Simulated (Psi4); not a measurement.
**C2F3Si (SMILES [C]#C[Si](F)(F)F) at U-wB97X-V/cc-pVDZ**

Aim: the vertical ionisation energy of C2F3Si at U-wB97X-V/cc-pVDZ, from 2 runs. 

Program for the calculation: Psi4 1.11.

1 further run of the same task is left out (set aside as unsound or not needed).

**1. Starting point**

C2F3Si has 6 atoms, charge 0, and is taken as a doublet. SMILES: `[C]#C[Si](F)(F)F`. Geometry: relaxed at PBE0-D4/def2-TZVP.

Bond lengths: C1–C2 1.209 Å, C2–Si3 1.796 Å, Si3–F4 1.568 Å, Si3–F5 1.568 Å, Si3–F6 1.568 Å. Angles: C1–C2–Si3 180.0°, C2–Si3–F4 110.5°, C2–Si3–F5 110.4°, C2–Si3–F6 110.5°, F4–Si3–F5 108.5°, F4–Si3–F6 108.5°, F5–Si3–F6 108.5°.

**2. The energy at U-wB97X-V/cc-pVDZ**

Input file run.py:

```python
import psi4

psi4.set_memory(2200000000)
psi4.set_num_threads(1)
psi4.set_output_file('output.dat', False)

molecule = psi4.geometry("""
0 2
C     -0.330200    -2.361200     0.703200
C     -0.165800    -1.214800     0.356500
Si     0.078600     0.488400    -0.158600
F     -1.011900     0.906200    -1.204900
F      1.491100     0.664500    -0.816000
F     -0.019800     1.452900     1.073600
symmetry c1
""")

psi4.set_options({
    'reference': 'uks',
    'puream': True,
    'e_convergence': 1e-09,
    'd_convergence': 1e-08,
    'scf_type': 'pk',
    'dft_radial_points': 99,
    'dft_spherical_points': 590,
    'maxiter': 100,
})

result = psi4.energy('wb97x-v/cc-pVDZ', molecule=molecule)
print('E =', round(result, 9))
```

Launch:

```
$ python run.py
```

output.dat:

```text
[...]
  Running in c1 symmetry.
[...]
  Nuclear repulsion =  286.699050461002571
[...]
  Multiplicity = 2
[...]
  Nalpha       = 27
  Nbeta        = 26
[...]
    Number of basis functions: 88
[...]
   @UKS iter   1:  -664.90645003679242   -9.13389e-01   7.03502e-03 ADIIS/DIIS
[...]
   @UKS iter  14:  -665.06181742250521   -5.22959e-12   3.20128e-09 DIIS
[...]
   @S^2 Observed:                7.763783671E-01
[...]
    Orbital Energies [Eh]
    ---------------------
    Alpha Occupied:
       1A    -66.308645     2A    -24.801969     3A    -24.801961
       4A    -24.801949     5A    -10.386344     6A    -10.322801
       7A     -5.538128     8A     -3.889918     9A     -3.889917
      10A     -3.887071    11A     -1.379401    12A     -1.347970
      13A     -1.347947    14A     -0.936292    15A     -0.746200
      16A     -0.661706    17A     -0.644033    18A     -0.644026
      19A     -0.586873    20A     -0.586871    21A     -0.573022
      22A     -0.561871    23A     -0.561855    24A     -0.542438
      25A     -0.519672    26A     -0.446781    27A     -0.446780
    Alpha Virtual:
[...]
  @UKS Final Energy:  -665.06181742250521
   => Energetics <=
    Nuclear Repulsion Energy =            286.6990504610025710
    One-Electron Energy =               -1490.7155126131597171
    Two-Electron Energy =                 584.7444165197565553
    DFT Exchange-Correlation Energy =     -46.0084518753400928
    Empirical Dispersion Energy =           0.0000000000000000
    VV10 Nonlocal Energy =                  0.2186800852355420
    Total Energy =                       -665.0618174225052144
[...]
 Multipole Moments:
 ------------------------------------------------------------------------------------
     Multipole            Electronic (a.u.)      Nuclear  (a.u.)        Total (a.u.)
 ------------------------------------------------------------------------------------
 L = 1.  Multiply by 2.5417464519 to convert [e a0] to [Debye]
 Dipole X            :          0.2290589           -0.3034592           -0.0744003
 Dipole Y            :          1.5961346           -2.1150673           -0.5189327
 Dipole Z            :         -0.4826302            0.6397464            0.1571162
 Magnitude           :                                                    0.5472769
[...]
```

Standard output:

```text
E = -665.061817423
```

Wall time 65 s (1 thread of Intel Xeon 6975P-C (Granite Rapids), shared host); peak memory 1.1 GiB.

**3. The singlet cation, same level**

Input file c2f3si.json:

```json
{
 "schema_name": "qcschema_input",
 "schema_version": 1,
 "molecule": {
  "schema_name": "qcschema_molecule",
  "schema_version": 2,
  "symbols": ["C", "C", "Si", "F", "F", "F"],
  "geometry": [-0.62398757, -4.46202133, 1.32885541, -0.31331659, -2.2956393, 0.67368736, 0.14853247, 0.92294224, -0.29971056, -1.91221387, 1.71246981, -2.27693101, 2.81777062, 1.25572301, -1.54201652, -0.03741658, 2.74558309, 2.02880997],
  "molecular_charge": 1,
  "molecular_multiplicity": 1,
  "fix_symmetry": "c1"
 },
 "driver": "energy",
 "model": {
  "method": "wb97x-v",
  "basis": "cc-pVDZ"
 },
 "keywords": {
  "reference": "rks",
  "puream": true,
  "e_convergence": 1e-09,
  "d_convergence": 1e-08,
  "scf_type": "pk",
  "dft_radial_points": 99,
  "dft_spherical_points": 590
 }
}
```

Launch:

```
$ psi4 --qcschema c2f3si.json -n 1 --memory 2200MB
```

stdout:

```text
[...]
  Running in c1 symmetry.
[...]
  Nuclear repulsion =  286.699050401280147
[...]
  Multiplicity = 1
[...]
  Nalpha       = 26
  Nbeta        = 26
[...]
    Number of basis functions: 88
[...]
   @RKS iter   1:  -664.26102656903981   -2.67965e-01   8.17443e-03 ADIIS/DIIS
[...]
   @RKS iter  17:  -664.52662510503092    1.78488e-11   3.45119e-09 DIIS
[...]
    Orbital Energies [Eh]
    ---------------------
    Doubly Occupied:
       1A    -66.536024     2A    -25.000497     3A    -25.000493
       4A    -25.000479     5A    -10.782014     6A    -10.681022
       7A     -5.764876     8A     -4.116021     9A     -4.115597
      10A     -4.115597    11A     -1.573986    12A     -1.541778
      13A     -1.541754    14A     -1.255752    15A     -0.991274
      16A     -0.874601    17A     -0.836571    18A     -0.836563
      19A     -0.778747    20A     -0.778744    21A     -0.769124
      22A     -0.765926    23A     -0.765922    24A     -0.741290
      25A     -0.741280    26A     -0.731103
[...]
  @RKS Final Energy:  -664.52662510503092
   => Energetics <=
    Nuclear Repulsion Energy =            286.6990504012801466
    One-Electron Energy =               -1478.1998717788703743
    Two-Electron Energy =                 572.5352555398890217
    DFT Exchange-Correlation Energy =     -45.7769687994465073
    Empirical Dispersion Energy =           0.0000000000000000
    VV10 Nonlocal Energy =                  0.2159095321167857
    Total Energy =                       -664.5266251050309165
[...]
 Multipole Moments:
 ------------------------------------------------------------------------------------
     Multipole            Electronic (a.u.)      Nuclear  (a.u.)        Total (a.u.)
 ------------------------------------------------------------------------------------
 L = 1.  Multiply by 2.5417464519 to convert [e a0] to [Debye]
 Dipole X            :         -0.2283221           -0.3034591           -0.5317812
 Dipole Y            :         -1.5922804           -2.1150673           -3.7073477
 Dipole Z            :          0.4816879            0.6397464            1.1214343
 Magnitude           :                                                    3.9095822
[...]
```

The result, in JSON:

```text
{
 "driver": "energy",
 "model": {
  "method": "wb97x-v",
  "basis": "cc-pVDZ"
 },
 "success": true,
 "return_result": -664.5266251050309,
 "properties": {
  "calcinfo_nbasis": 88,
  "calcinfo_nmo": 88,
  "calcinfo_nalpha": 26,
  "calcinfo_nbeta": 26,
  "calcinfo_natom": 6,
  "nuclear_repulsion_energy": 286.69905040128015,
  "return_energy": -664.5266251050309,
  "scf_one_electron_energy": -1478.1998717788704,
  "scf_two_electron_energy": 572.535255539889,
  "scf_vv10_energy": 0.21590953211678565,
  "scf_xc_energy": -45.77696879944651,
  "scf_dipole_moment": [-0.5317812398133692, -3.7073476887260357, 1.1214342728358004],
  "scf_total_energy": -664.5266251050309,
  "scf_iterations": 17
 }
}
```

Wall time 71 s (1 thread of Intel Xeon 6975P-C (Granite Rapids), shared host); peak memory 1.1 GiB.

**4. Results**

At U-wB97X-V/cc-pVDZ:

```
                                          quantity          value
                      doublet C2F3Si: total energy  -665.06182 Eh
                     doublet C2F3Si: dipole moment         1.39 D
doublet C2F3Si: HOMO energy (highest over α and β)      -11.76 eV
 doublet C2F3Si: LUMO energy (lowest over α and β)       -3.51 eV
                              doublet C2F3Si: ⟨S²⟩          0.776
                      singlet cation: total energy  -664.52663 Eh
                       singlet cation: HOMO energy      -19.89 eV
                       singlet cation: LUMO energy      -14.39 eV
                     singlet cation: HOMO–LUMO gap        5.50 eV
vertical ionisation energy (to the singlet cation)      14.563 eV
```

**Reading.** The vertical ionisation energy comes to 14.56 eV (336 kcal/mol). Only the singlet of the ionised species was computed; a triplet could lie lower.
